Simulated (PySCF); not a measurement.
# Ways to converge the SCF of SrMg, part 2 of 4

PySCF 2.14.0; each run moves one setting of the base script, with the edits that it forces.

### 5 Convergence threshold 1e-13 hartree

Variant 3 changes convergence threshold: default → 1e-13 hartree.

File input.py:

```python
from pyscf import gto, scf, mcscf

mol = gto.M(
    atom='Sr 0 0 0; Mg 0 0 3.065',
    basis='cc-pvdz-dk',
    charge=0,
    spin=0,
    symmetry=True,
    verbose=4,
)
mf = scf.RHF(mol)
mf = mf.sfx2c1e()
mf.conv_tol = 1e-13
mf.kernel()
mc = mcscf.CASCI(mf, 6, 8)
mc.kernel()
mc.analyze()
mf.dip_moment()
print('orbital energies (hartree):', mf.mo_energy[..., max(0, mol.nelec[1]-3):mol.nelec[0]+3].round(4))
```

Run with:

```console
> OMP_NUM_THREADS=1 python input.py
```

Standard output:

```text
[lines on the frontier levels of each cycle are left out]
[... 30 set-up lines left out, the same as in an earlier log ...]
******** <class 'pyscf.x2c.sfx2c1e.sfX2C1eSymAdaptedRHF'> ********
method = sfX2C1eSymAdaptedRHF
[... 7 set-up lines left out, the same as in an earlier log ...]
SCF conv_tol = 1e-13
[... 10 set-up lines left out, the same as in an earlier log ...]
Set gradient conv threshold to 3.16228e-07
[... 1 set-up line left out, the same as in an earlier log ...]
init E= -3377.35625208498
cycle= 1 E= -3377.1407514073  delta_E= 0.216  |g|= 0.0574  |ddm|= 1.08
cycle= 2 E= -3377.14427828411  delta_E= -0.00353  |g|= 0.024  |ddm|= 0.397
cycle= 3 E= -3377.14463739306  delta_E= -0.000359  |g|= 0.00816  |ddm|= 0.12
cycle= 4 E= -3377.14476896153  delta_E= -0.000132  |g|= 0.002  |ddm|= 0.122
cycle= 5 E= -3377.14477844293  delta_E= -9.48e-06  |g|= 0.000594  |ddm|= 0.0486
cycle= 6 E= -3377.14477968718  delta_E= -1.24e-06  |g|= 0.000216  |ddm|= 0.0149
cycle= 7 E= -3377.14477990541  delta_E= -2.18e-07  |g|= 5.86e-05  |ddm|= 0.00649
cycle= 8 E= -3377.14477991842  delta_E= -1.3e-08  |g|= 9.43e-06  |ddm|= 0.00234
cycle= 9 E= -3377.14477991862  delta_E= -2.06e-10  |g|= 1.25e-06  |ddm|= 0.000416
cycle= 10 E= -3377.14477991863  delta_E= -2.73e-12  |g|= 2.58e-07  |ddm|= 8.71e-05
[... 30 lines of further cycles left out ...]
cycle= 41 E= -3377.14477991863  delta_E= 1.36e-12  |g|= 3.81e-10  |ddm|= 1.75e-09
cycle= 42 E= -3377.14477991863  delta_E= -4.55e-13  |g|= 3.68e-10  |ddm|= 1.59e-09
cycle= 43 E= -3377.14477991863  delta_E= 4.55e-13  |g|= 3.58e-10  |ddm|= 1.43e-09
cycle= 44 E= -3377.14477991863  delta_E= 4.55e-13  |g|= 3.5e-10  |ddm|= 1.25e-09
cycle= 45 E= -3377.14477991863  delta_E= -1.82e-12  |g|= 3.44e-10  |ddm|= 1.05e-09
cycle= 46 E= -3377.14477991863  delta_E= 1.82e-12  |g|= 3.39e-10  |ddm|= 9.2e-10
cycle= 47 E= -3377.14477991863  delta_E= -3.18e-12  |g|= 3.36e-10  |ddm|= 8.2e-10
cycle= 48 E= -3377.14477991862  delta_E= 5e-12  |g|= 3.33e-10  |ddm|= 7.28e-10
cycle= 49 E= -3377.14477991863  delta_E= -2.73e-12  |g|= 3.31e-10  |ddm|= 6.51e-10
cycle= 50 E= -3377.14477991863  delta_E=    0  |g|= 3.29e-10  |ddm|= 5.79e-10
Extra cycle  E= -3377.14477991863  delta_E= 1.82e-12  |g|= 3.25e-10  |ddm|= 1.97e-09
converged SCF energy = -3377.14477991863
Symmetries of active orbitals: E1x E1y A1 A1 E1x E1y
Active space CI wfn symmetry = A1

******** <class 'pyscf.mcscf.casci_symm.SymAdaptedCASCI'> ********
CAS (4e+4e, 6o), ncore = 21, nvir = 27
natorb = False
canonicalization = True
sorting_mo_energy = False
******** <class 'pyscf.fci.direct_spin1_symm.FCISolver'> ********
max. cycles = 200
conv_tol = 1e-08
davidson only = False
linear dependence = 1e-12
level shift = 0.001
max iter space = 12
nroots = 1
pspace_size = 400
spin = None
Input CI wfn symmetry = A1
Density matrix diagonal elements [1.99998632 1.99998632 1.9788619  1.9692054  0.02598003 0.02598003]
CASCI converged
CASCI E = -3377.15127913823  E(CI) = -13.1234409209069  S^2 = 0.0000000
Natural occ [1.99998682 1.99998682 1.98572167 1.96234563 0.02597953 0.02597953]
Natural orbital (expansion on meta-Lowdin AOs) in CAS space
               #1        #2        #3        #4        #5
0 Sr 1s          0.00000   0.00000   0.00002   0.00017   0.00000
0 Sr 2s          0.00000  -0.00000   0.00013   0.00098   0.00000
0 Sr 3s         -0.00000   0.00000   0.00035   0.00185  -0.00000
0 Sr 4s         -0.00000  -0.00000  -0.00171  -0.00448  -0.00000
0 Sr 5s         -0.00000  -0.00000  -0.11023   0.97744  -0.00000
0 Sr 6s         -0.00000  -0.00000  -0.06198  -0.00474   0.00000
0 Sr 2px         0.00001   0.00000  -0.00000   0.00000  -0.00001
0 Sr 2py         0.00000   0.00001  -0.00000  -0.00000  -0.00000
0 Sr 2pz        -0.00000  -0.00000  -0.00000  -0.00000  -0.00000
0 Sr 3px        -0.00151  -0.00000  -0.00000  -0.00000   0.00006
0 Sr 3py        -0.00000  -0.00151   0.00000   0.00000  -0.00000
0 Sr 3pz        -0.00000   0.00000   0.00003  -0.00001  -0.00000
0 Sr 4px         0.99997  -0.00000  -0.00000   0.00000   0.00325
0 Sr 4py        -0.00000   0.99997  -0.00000   0.00000  -0.00000
0 Sr 4pz        -0.00000  -0.00000   0.01384   0.00944  -0.00000
0 Sr 5px        -0.00340   0.00000  -0.00000   0.00000   0.66321
0 Sr 5py         0.00000  -0.00340   0.00000   0.00000  -0.00000
0 Sr 5pz        -0.00000   0.00000   0.05468   0.00922  -0.00000
0 Sr 6px         0.00298   0.00000  -0.00000   0.00000   0.19229
0 Sr 6py         0.00000   0.00298   0.00000   0.00000   0.00000
0 Sr 6pz        -0.00000  -0.00000  -0.01347  -0.06595   0.00000
0 Sr 3dxy        0.00000   0.00000  -0.00000   0.00000   0.00000
0 Sr 3dyz        0.00000   0.00008  -0.00000  -0.00000   0.00000
0 Sr 3dz^2      -0.00000  -0.00000   0.00025  -0.00002  -0.00000
0 Sr 3dxz        0.00008  -0.00000  -0.00000   0.00000   0.00018
0 Sr 3dx2-y2    -0.00000  -0.00000   0.00000  -0.00000  -0.00000
0 Sr 4dxy        0.00000   0.00000   0.00000  -0.00000  -0.00000
0 Sr 4dyz       -0.00000  -0.00481  -0.00000  -0.00000  -0.00000
0 Sr 4dz^2       0.00000   0.00000   0.07450   0.04349  -0.00000
0 Sr 4dxz       -0.00481  -0.00000   0.00000  -0.00000   0.09307
0 Sr 4dx2-y2    -0.00000  -0.00000  -0.00000   0.00000  -0.00000
0 Sr 5dxy        0.00000   0.00000  -0.00000   0.00000   0.00000
0 Sr 5dyz        0.00000  -0.00112  -0.00000   0.00000   0.00000
0 Sr 5dz^2      -0.00000   0.00000   0.04195   0.00419  -0.00000
0 Sr 5dxz       -0.00112   0.00000  -0.00000   0.00000   0.27641
0 Sr 5dx2-y2     0.00000   0.00000   0.00000  -0.00000   0.00000
1 Mg 1s          0.00000  -0.00000   0.00014   0.00005   0.00000
1 Mg 2s          0.00000   0.00000   0.00109  -0.00033   0.00000
1 Mg 3s          0.00000   0.00000   0.98412   0.10345   0.00000
1 Mg 4s          0.00000  -0.00000   0.03715  -0.10168   0.00000
1 Mg 2px         0.00046  -0.00000   0.00000   0.00000  -0.00106
1 Mg 2py        -0.00000   0.00046   0.00000   0.00000  -0.00000
1 Mg 2pz         0.00000  -0.00000   0.00092   0.00117   0.00000
1 Mg 3px        -0.00098  -0.00000   0.00000  -0.00000   0.62065
1 Mg 3py        -0.00000  -0.00098  -0.00000  -0.00000  -0.00000
1 Mg 3pz        -0.00000   0.00000  -0.02700  -0.12900  -0.00000
1 Mg 4px        -0.00051  -0.00000   0.00000  -0.00000   0.21729
1 Mg 4py        -0.00000  -0.00051  -0.00000  -0.00000   0.00000
1 Mg 4pz        -0.00000  -0.00000   0.03918   0.02075  -0.00000
1 Mg 3dxy       -0.00000   0.00000   0.00000   0.00000  -0.00000
1 Mg 3dyz        0.00000   0.00125   0.00000   0.00000  -0.00000
1 Mg 3dz^2       0.00000  -0.00000   0.03452   0.00513   0.00000
1 Mg 3dxz        0.00125   0.00000   0.00000   0.00000  -0.07540
1 Mg 3dx2-y2    -0.00000  -0.00000  -0.00000   0.00000   0.00000
               #6
0 Sr 1s          0.00000
0 Sr 2s         -0.00000
0 Sr 3s          0.00000
0 Sr 4s         -0.00000
0 Sr 5s         -0.00000
0 Sr 6s          0.00000
0 Sr 2px         0.00000
0 Sr 2py        -0.00001
0 Sr 2pz        -0.00000
0 Sr 3px        -0.00000
0 Sr 3py         0.00006
0 Sr 3pz         0.00000
0 Sr 4px        -0.00000
0 Sr 4py         0.00325
0 Sr 4pz        -0.00000
0 Sr 5px        -0.00000
0 Sr 5py         0.66321
0 Sr 5pz         0.00000
0 Sr 6px         0.00000
0 Sr 6py         0.19229
0 Sr 6pz         0.00000
0 Sr 3dxy        0.00000
0 Sr 3dyz        0.00018
0 Sr 3dz^2      -0.00000
0 Sr 3dxz       -0.00000
0 Sr 3dx2-y2    -0.00000
0 Sr 4dxy        0.00000
0 Sr 4dyz        0.09307
0 Sr 4dz^2      -0.00000
0 Sr 4dxz        0.00000
0 Sr 4dx2-y2     0.00000
0 Sr 5dxy       -0.00000
0 Sr 5dyz        0.27641
0 Sr 5dz^2       0.00000
0 Sr 5dxz       -0.00000
0 Sr 5dx2-y2    -0.00000
1 Mg 1s         -0.00000
1 Mg 2s          0.00000
1 Mg 3s          0.00000
1 Mg 4s         -0.00000
1 Mg 2px        -0.00000
1 Mg 2py        -0.00106
1 Mg 2pz         0.00000
1 Mg 3px        -0.00000
1 Mg 3py         0.62065
1 Mg 3pz         0.00000
1 Mg 4px        -0.00000
1 Mg 4py         0.21729
1 Mg 4pz         0.00000
1 Mg 3dxy        0.00000
1 Mg 3dyz       -0.07540
1 Mg 3dz^2       0.00000
1 Mg 3dxz       -0.00000
1 Mg 3dx2-y2     0.00000
<mo_coeff-mcscf|mo_coeff-hf>  1      1        1.00000000
<mo_coeff-mcscf|mo_coeff-hf>  2      2        1.00000000
<mo_coeff-mcscf|mo_coeff-hf>  3      3        1.00000000
<mo_coeff-mcscf|mo_coeff-hf>  4      4        1.00000000
<mo_coeff-mcscf|mo_coeff-hf>  5      5        1.00000000
<mo_coeff-mcscf|mo_coeff-hf>  6      6        1.00000000
<mo_coeff-mcscf|mo_coeff-hf>  7      7        1.00000000
<mo_coeff-mcscf|mo_coeff-hf>  8      8        1.00000000
<mo_coeff-mcscf|mo_coeff-hf>  9      9        1.00000000
<mo_coeff-mcscf|mo_coeff-hf>  10     10       1.00000000
<mo_coeff-mcscf|mo_coeff-hf>  11     11       1.00000000
<mo_coeff-mcscf|mo_coeff-hf>  12     12       1.00000000
<mo_coeff-mcscf|mo_coeff-hf>  13     13       1.00000000
<mo_coeff-mcscf|mo_coeff-hf>  14     14       1.00000000
<mo_coeff-mcscf|mo_coeff-hf>  15     15       1.00000000
<mo_coeff-mcscf|mo_coeff-hf>  16     16       1.00000000
<mo_coeff-mcscf|mo_coeff-hf>  17     17       1.00000000
<mo_coeff-mcscf|mo_coeff-hf>  18     18       1.00000000
<mo_coeff-mcscf|mo_coeff-hf>  19     19       1.00000000
<mo_coeff-mcscf|mo_coeff-hf>  20     20       0.99999996
<mo_coeff-mcscf|mo_coeff-hf>  21     21       0.99999996
<mo_coeff-mcscf|mo_coeff-hf>  22     22       1.00000000
<mo_coeff-mcscf|mo_coeff-hf>  23     23       1.00000000
<mo_coeff-mcscf|mo_coeff-hf>  24     24       1.00000000
<mo_coeff-mcscf|mo_coeff-hf>  25     25       1.00000000
<mo_coeff-mcscf|mo_coeff-hf>  26     26       1.00000000
<mo_coeff-mcscf|mo_coeff-hf>  27     27       1.00000000
<mo_coeff-mcscf|mo_coeff-hf>  28     28       0.99997314
<mo_coeff-mcscf|mo_coeff-hf>  29     29       0.99994178
<mo_coeff-mcscf|mo_coeff-hf>  30     30       0.99994178
<mo_coeff-mcscf|mo_coeff-hf>  31     31       0.99988822
<mo_coeff-mcscf|mo_coeff-hf>  32     32       0.99998091
<mo_coeff-mcscf|mo_coeff-hf>  33     33       0.99998091
<mo_coeff-mcscf|mo_coeff-hf>  34     34       0.99990771
<mo_coeff-mcscf|mo_coeff-hf>  35     35       0.99992155
<mo_coeff-mcscf|mo_coeff-hf>  36     36       0.99992155
<mo_coeff-mcscf|mo_coeff-hf>  37     37       0.99996564
<mo_coeff-mcscf|mo_coeff-hf>  38     38       0.99989267
<mo_coeff-mcscf|mo_coeff-hf>  39     39       0.99992888
<mo_coeff-mcscf|mo_coeff-hf>  40     40       0.99992888
<mo_coeff-mcscf|mo_coeff-hf>  41     41       0.99998088
<mo_coeff-mcscf|mo_coeff-hf>  42     42       0.99998088
<mo_coeff-mcscf|mo_coeff-hf>  43     43       0.99991570
<mo_coeff-mcscf|mo_coeff-hf>  44     44       0.99994823
<mo_coeff-mcscf|mo_coeff-hf>  45     45       0.99994823
<mo_coeff-mcscf|mo_coeff-hf>  46     46       0.99998539
<mo_coeff-mcscf|mo_coeff-hf>  47     47       0.99998539
<mo_coeff-mcscf|mo_coeff-hf>  48     48       0.99999664
<mo_coeff-mcscf|mo_coeff-hf>  49     49       0.99999259
<mo_coeff-mcscf|mo_coeff-hf>  50     50       0.99999997
<mo_coeff-mcscf|mo_coeff-hf>  51     51       0.99999997
<mo_coeff-mcscf|mo_coeff-hf>  52     52       0.99999812
<mo_coeff-mcscf|mo_coeff-hf>  53     53       0.99999812
<mo_coeff-mcscf|mo_coeff-hf>  54     54       0.99999588
** Largest CI components **
  [alpha occ-orbitals] [beta occ-orbitals]            CI coefficient
  [0 1 2 3]            [0 1 2 3]                      -0.987037130905
 ** Mulliken pop on meta-lowdin orthogonal AOs  **
 ** Mulliken pop  **
pop of  0 Sr 1s           2.00000
pop of  0 Sr 2s           2.00000
pop of  0 Sr 3s           2.00000
pop of  0 Sr 4s           1.99999
pop of  0 Sr 5s           1.89904
pop of  0 Sr 6s           0.00770
pop of  0 Sr 2px          2.00000
pop of  0 Sr 2py          2.00000
pop of  0 Sr 2pz          2.00000
pop of  0 Sr 3px          2.00000
pop of  0 Sr 3py          2.00000
pop of  0 Sr 3pz          2.00000
pop of  0 Sr 4px          1.99989
pop of  0 Sr 4py          1.99989
pop of  0 Sr 4pz          1.99967
pop of  0 Sr 5px          0.01145
pop of  0 Sr 5py          0.01145
pop of  0 Sr 5pz          0.00614
pop of  0 Sr 6px          0.00098
pop of  0 Sr 6py          0.00098
pop of  0 Sr 6pz          0.00895
pop of  0 Sr 3dxy         2.00000
pop of  0 Sr 3dyz         2.00000
pop of  0 Sr 3dz^2        2.00000
pop of  0 Sr 3dxz         2.00000
pop of  0 Sr 3dx2-y2      2.00000
pop of  0 Sr 4dxy         0.00000
pop of  0 Sr 4dyz         0.00027
pop of  0 Sr 4dz^2        0.01484
pop of  0 Sr 4dxz         0.00027
pop of  0 Sr 4dx2-y2      0.00000
pop of  0 Sr 5dxy         0.00000
pop of  0 Sr 5dyz         0.00199
pop of  0 Sr 5dz^2        0.00354
pop of  0 Sr 5dxz         0.00199
pop of  0 Sr 5dx2-y2      0.00000
pop of  1 Mg 1s           2.00000
pop of  1 Mg 2s           1.99999
pop of  1 Mg 3s           1.94451
pop of  1 Mg 4s           0.02304
pop of  1 Mg 2px          1.99999
pop of  1 Mg 2py          1.99999
pop of  1 Mg 2pz          1.99998
pop of  1 Mg 3px          0.01002
pop of  1 Mg 3py          0.01002
pop of  1 Mg 3pz          0.03418
pop of  1 Mg 4px          0.00123
pop of  1 Mg 4py          0.00123
pop of  1 Mg 4pz          0.00396
pop of  1 Mg 3dxy         0.00000
pop of  1 Mg 3dyz         0.00015
pop of  1 Mg 3dz^2        0.00252
pop of  1 Mg 3dxz         0.00015
pop of  1 Mg 3dx2-y2      0.00000
 ** Mulliken atomic charges  **
charge of    0Sr =      0.03097
charge of    1Mg =     -0.03097
Mulliken spin population analysis on meta-Lowdin AOs:
 ** Mulliken pop on meta-lowdin orthogonal AOs  **
 ** Mulliken pop  **
pop of  0 Sr 1s           0.00000
pop of  0 Sr 2s           0.00000
pop of  0 Sr 3s           0.00000
pop of  0 Sr 4s           0.00000
pop of  0 Sr 5s          -0.00000
pop of  0 Sr 6s           0.00000
pop of  0 Sr 2px          0.00000
pop of  0 Sr 2py         -0.00000
pop of  0 Sr 2pz          0.00000
pop of  0 Sr 3px          0.00000
pop of  0 Sr 3py          0.00000
pop of  0 Sr 3pz         -0.00000
pop of  0 Sr 4px         -0.00000
pop of  0 Sr 4py          0.00000
pop of  0 Sr 4pz         -0.00000
pop of  0 Sr 5px         -0.00000
pop of  0 Sr 5py          0.00000
pop of  0 Sr 5pz         -0.00000
pop of  0 Sr 6px          0.00000
pop of  0 Sr 6py         -0.00000
pop of  0 Sr 6pz          0.00000
pop of  0 Sr 3dxy         0.00000
pop of  0 Sr 3dyz        -0.00000
pop of  0 Sr 3dz^2       -0.00000
pop of  0 Sr 3dxz        -0.00000
pop of  0 Sr 3dx2-y2     -0.00000
pop of  0 Sr 4dxy        -0.00000
pop of  0 Sr 4dyz        -0.00000
pop of  0 Sr 4dz^2        0.00000
pop of  0 Sr 4dxz        -0.00000
pop of  0 Sr 4dx2-y2     -0.00000
pop of  0 Sr 5dxy        -0.00000
pop of  0 Sr 5dyz        -0.00000
pop of  0 Sr 5dz^2       -0.00000
pop of  0 Sr 5dxz         0.00000
pop of  0 Sr 5dx2-y2     -0.00000
pop of  1 Mg 1s          -0.00000
pop of  1 Mg 2s          -0.00000
pop of  1 Mg 3s           0.00000
pop of  1 Mg 4s          -0.00000
pop of  1 Mg 2px          0.00000
pop of  1 Mg 2py          0.00000
pop of  1 Mg 2pz          0.00000
pop of  1 Mg 3px         -0.00000
pop of  1 Mg 3py          0.00000
pop of  1 Mg 3pz          0.00000
pop of  1 Mg 4px         -0.00000
pop of  1 Mg 4py          0.00000
pop of  1 Mg 4pz          0.00000
pop of  1 Mg 3dxy         0.00000
pop of  1 Mg 3dyz        -0.00000
pop of  1 Mg 3dz^2        0.00000
pop of  1 Mg 3dxz        -0.00000
pop of  1 Mg 3dx2-y2     -0.00000
 ** Mulliken atomic charges  **
charge of    0Sr =     38.00000
charge of    1Mg =     12.00000
spop of 0 Sr 1s         0.00000
spop of 0 Sr 2s         0.00000
spop of 0 Sr 3s         0.00000
spop of 0 Sr 4s         0.00000
spop of 0 Sr 5s        -0.00000
spop of 0 Sr 6s         0.00000
spop of 0 Sr 2px        0.00000
spop of 0 Sr 2py       -0.00000
spop of 0 Sr 2pz        0.00000
spop of 0 Sr 3px        0.00000
spop of 0 Sr 3py        0.00000
spop of 0 Sr 3pz       -0.00000
spop of 0 Sr 4px       -0.00000
spop of 0 Sr 4py        0.00000
spop of 0 Sr 4pz       -0.00000
spop of 0 Sr 5px       -0.00000
spop of 0 Sr 5py        0.00000
spop of 0 Sr 5pz       -0.00000
spop of 0 Sr 6px        0.00000
spop of 0 Sr 6py       -0.00000
spop of 0 Sr 6pz        0.00000
spop of 0 Sr 3dxy       0.00000
spop of 0 Sr 3dyz      -0.00000
spop of 0 Sr 3dz^2     -0.00000
spop of 0 Sr 3dxz      -0.00000
spop of 0 Sr 3dx2-y2   -0.00000
spop of 0 Sr 4dxy      -0.00000
spop of 0 Sr 4dyz      -0.00000
spop of 0 Sr 4dz^2      0.00000
spop of 0 Sr 4dxz      -0.00000
spop of 0 Sr 4dx2-y2   -0.00000
spop of 0 Sr 5dxy      -0.00000
spop of 0 Sr 5dyz      -0.00000
spop of 0 Sr 5dz^2     -0.00000
spop of 0 Sr 5dxz       0.00000
spop of 0 Sr 5dx2-y2   -0.00000
spop of 1 Mg 1s        -0.00000
spop of 1 Mg 2s        -0.00000
spop of 1 Mg 3s         0.00000
spop of 1 Mg 4s        -0.00000
spop of 1 Mg 2px        0.00000
spop of 1 Mg 2py        0.00000
spop of 1 Mg 2pz        0.00000
spop of 1 Mg 3px       -0.00000
spop of 1 Mg 3py        0.00000
spop of 1 Mg 3pz        0.00000
spop of 1 Mg 4px       -0.00000
spop of 1 Mg 4py        0.00000
spop of 1 Mg 4pz        0.00000
spop of 1 Mg 3dxy       0.00000
spop of 1 Mg 3dyz      -0.00000
spop of 1 Mg 3dz^2      0.00000
spop of 1 Mg 3dxz      -0.00000
spop of 1 Mg 3dx2-y2   -0.00000
Mulliken atomic spins:
spin of  0Sr =      0.00000
spin of  1Mg =      0.00000
Dipole moment(X, Y, Z, Debye): -0.00000,  0.00000,  1.79548
orbital energies (hartree): [-1.0908 -0.3032 -0.1574  0.0084  0.0084  0.0235]
```

It took 2.3 s on 1 thread of Intel Xeon Platinum 8488C, shared host.

Outcome: E(SCF) = -3377.144780 Eh (no change), 50 cycles, E(CAS) − E(SCF) = -0.00650 Eh, μ = 1.80 D (of the SCF density).

Natural occupations of the active orbitals: 2.00, 2.00, 1.99, 1.96, 0.03, 0.03. All lie within 0.1 of a whole number.

(Part 2 of 4 ends here.)
